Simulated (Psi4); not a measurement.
# CH2BrCl (bromochloromethane): CAM-B3LYP/def2-SVPD

What is the vertical ionisation energy of CH2BrCl (bromochloromethane) at CAM-B3LYP/def2-SVPD? 

Program for the calculation: Psi4 1.11.

2 further runs of the same task are left out: 2 that didn't finish.

**1. The structure to begin with**

The species is CH2BrCl (5 atoms), meant as a singlet with charge 0. As SMILES, `ClCBr`. Geometry: relaxed at PBE0-D4/def2-TZVP.

Bond lengths: Cl1–C2 1.755 Å, C2–Br3 1.930 Å, C2–H4 1.085 Å, C2–H5 1.085 Å. Angles: Cl1–C2–Br3 113.3°, Cl1–C2–H4 108.8°, Cl1–C2–H5 108.8°, Br3–C2–H4 107.1°, Br3–C2–H5 107.1°, H4–C2–H5 111.8°.

**2. A single-point energy at CAM-B3LYP/def2-SVPD**

job.py reads:

```python
import psi4

psi4.set_memory(2200000000)
psi4.set_num_threads(1)
psi4.set_output_file('ch2brcl.out', False)

molecule = psi4.geometry("""
0 1
Cl    -1.615160     0.158590     0.518920
C      0.000480     0.049280    -0.158560
Br     1.312450    -0.602100     1.097990
H      0.318120     1.039590    -0.466820
H     -0.015900    -0.645360    -0.991530
symmetry c1
no_reorient
no_com
""")

psi4.set_options({
    'basis': 'def2-SVPD',
    'puream': True,
    'e_convergence': 1e-09,
    'd_convergence': 1e-08,
    'scf_type': 'pk',
    'dft_radial_points': 99,
    'dft_spherical_points': 590,
})

result, w = psi4.energy("cam-b3lyp", return_wfn=True)
psi4.oeprop(w, "MAYER_INDICES", "MULLIKEN_CHARGES", "QUADRUPOLE", title="CAM-B3LYP")
print(f'cam-b3lyp energy: {result:.10f} Eh')
```

On the command line:

```sh
$ python job.py
```

ch2brcl.out:

```text
[...]
  Running in c1 symmetry.
[...]
  Nuclear repulsion =  219.356437009983296
[...]
  Multiplicity = 1
[...]
  Nalpha       = 30
  Nbeta        = 30
[...]
    Number of basis functions: 104
[...]
   @RKS iter   1: -3073.02291693471261   -1.33724e+00   1.26211e-02 DIIS/ADIIS
[...]
   @RKS iter  11: -3073.29556839899260   -2.00089e-11   4.76936e-09 DIIS
[...]
    Orbital Energies [Eh]
    ---------------------
    Doubly Occupied:
       1A   -482.876541     2A   -101.606227     3A    -62.551075
       4A    -56.385640     5A    -56.381754     6A    -56.381648
       7A    -10.380076     8A     -9.557539     9A     -8.779542
      10A     -7.328136    11A     -7.317788    12A     -7.317376
      13A     -6.615199    14A     -6.601645    15A     -6.601249
      16A     -2.731222    17A     -2.727458    18A     -2.727147
      19A     -2.716492    20A     -2.716491    21A     -0.981623
      22A     -0.884367    23A     -0.739951    24A     -0.571038
      25A     -0.530594    26A     -0.501284    27A     -0.391252
      28A     -0.390141    29A     -0.360206    30A     -0.358476
[...]
  @RKS Final Energy: -3073.29556839899260
   => Energetics <=
    Nuclear Repulsion Energy =            219.3564370099832956
    One-Electron Energy =               -4705.9504914338394883
    Two-Electron Energy =                1510.8767561638956067
    DFT Exchange-Correlation Energy =     -97.5782701390318294
    Empirical Dispersion Energy =           0.0000000000000000
    VV10 Nonlocal Energy =                  0.0000000000000000
    Total Energy =                      -3073.2955683989926001
[...]
 Multipole Moments:
 ------------------------------------------------------------------------------------
     Multipole            Electronic (a.u.)      Nuclear  (a.u.)        Total (a.u.)
 ------------------------------------------------------------------------------------
 L = 1.  Multiply by 2.5417464519 to convert [e a0] to [Debye]
 Dipole X            :        -35.3475320           35.4949715            0.1474395
 Dipole Y            :         33.5768647          -33.4246442            0.1522205
 Dipole Z            :        -85.3209771           84.7383052           -0.5826719
 Magnitude           :                                                    0.6200129
 L = 2.  Multiply by 1.3450342976 to convert [e a0^2] to [Debye ang]
 Quadrupole XX       :       -403.5343959          374.0277617          -29.5066342
 Quadrupole XY       :        113.3642509         -113.1003276            0.2639233
[...]
  Mulliken Charges: (a.u.)
   Center  Symbol    Alpha    Beta     Spin     Total
       1    CL     8.64014  8.64014  0.00000 -0.28028
       2     C     2.89408  2.89408  0.00000  0.21184
       3    BR    17.52432 17.52432  0.00000 -0.04863
       4     H     0.47073  0.47073  0.00000  0.05853
       5     H     0.47073  0.47073  0.00000  0.05853
   Total alpha = 30.00000, Total beta = 30.00000, Total charge =  0.00000
  Mayer Bond Indices:
[...]
```

The script printed:

```text
cam-b3lyp energy: -3073.2955683990 Eh
```

Run time: 12 s. Hardware: 1 thread of Intel Xeon 6975P-C (Granite Rapids), shared host; peak memory 0.92 GiB.

**3. The doublet cation, same level**

calc.inp reads:

```
memory 2.2 GB

molecule mol {
  1 2
  Cl    -1.615160     0.158590     0.518920
  C      0.000480     0.049280    -0.158560
  Br     1.312450    -0.602100     1.097990
  H      0.318120     1.039590    -0.466820
  H     -0.015900    -0.645360    -0.991530
  symmetry c1
}

set globals {
  reference            uks
  puream               true
  e_convergence        1e-09
  d_convergence        1e-08
  scf_type             pk
  dft_radial_points    99
  dft_spherical_points 590
  maxiter              100
}

energy('cam-b3lyp/def2-SVPD')
```

On the command line:

```sh
$ psi4 calc.inp calc.out -n 1
```

calc.out:

```text
[...]
  Running in c1 symmetry.
[...]
  Nuclear repulsion =  219.356437009983296
[...]
  Multiplicity = 2
[...]
  Nalpha       = 30
  Nbeta        = 29
[...]
    Number of basis functions: 104
[...]
   @UKS iter   1: -3072.61059095935843   -9.24918e-01   1.24978e-02 DIIS/ADIIS
[...]
   @UKS iter  16: -3072.89298258703275   -3.13776e-11   9.54166e-09 DIIS
[...]
   @S^2 Observed:                7.529038843E-01
[...]
    Orbital Energies [Eh]
    ---------------------
    Alpha Occupied:
       1A   -483.196648     2A   -101.831600     3A    -62.869081
       4A    -56.704576     5A    -56.702141     6A    -56.698235
       7A    -10.622265     8A     -9.781182     9A     -9.097847
      10A     -7.551876    11A     -7.542866    12A     -7.540321
      13A     -6.932192    14A     -6.927404    15A     -6.913858
      16A     -3.050225    17A     -3.049812    18A     -3.039200
      19A     -3.036391    20A     -3.033712    21A     -1.229589
      22A     -1.157386    23A     -0.987136    24A     -0.816439
      25A     -0.769899    26A     -0.747739    27A     -0.678774
      28A     -0.643550    29A     -0.605088    30A     -0.601894
    Alpha Virtual:
[...]
  @UKS Final Energy: -3072.89298258703275
   => Energetics <=
    Nuclear Repulsion Energy =            219.3564370099832956
    One-Electron Energy =               -4689.4259383844673721
    Two-Electron Energy =                1494.5471921216126248
    DFT Exchange-Correlation Energy =     -97.3706733341611255
    Empirical Dispersion Energy =           0.0000000000000000
    VV10 Nonlocal Energy =                  0.0000000000000000
    Total Energy =                      -3072.8929825870327477
[...]
 Multipole Moments:
 ------------------------------------------------------------------------------------
     Multipole            Electronic (a.u.)      Nuclear  (a.u.)        Total (a.u.)
 ------------------------------------------------------------------------------------
 L = 1.  Multiply by 2.5417464519 to convert [e a0] to [Debye]
 Dipole X            :          6.8584215           -6.5299716            0.3284499
 Dipole Y            :         -2.7444416            2.9054683            0.1610267
 Dipole Z            :          4.4470431           -5.1732225           -0.7261794
 Magnitude           :                                                    0.8131085
[...]
```

Run time: 24 s. Hardware: 1 thread of Intel Xeon 6975P-C (Granite Rapids), shared host; peak memory 0.92 GiB.

**4. Outcome**

At CAM-B3LYP/def2-SVPD:

| quantity | value |
| --- | --- |
| singlet CH2BrCl: total energy | -3073.29557 Eh |
| singlet CH2BrCl: dipole moment | 1.58 D |
| singlet CH2BrCl: HOMO energy | -9.75 eV |
| singlet CH2BrCl: LUMO energy | 0.15 eV |
| singlet CH2BrCl: HOMO–LUMO gap | 9.91 eV |
| doublet cation: total energy | -3072.89298 Eh |
| doublet cation: HOMO energy (highest over α and β) | -15.93 eV |
| doublet cation: LUMO energy (lowest over α and β) | -12.17 eV |
| doublet cation: ⟨S²⟩ | 0.753 |
| vertical ionisation energy (to the doublet cation) | 10.955 eV |

In words: The vertical ionisation energy comes to 10.95 eV (253 kcal/mol). The negative HOMO energy of the first species, 9.75 eV, lies 1.20 eV below that difference.
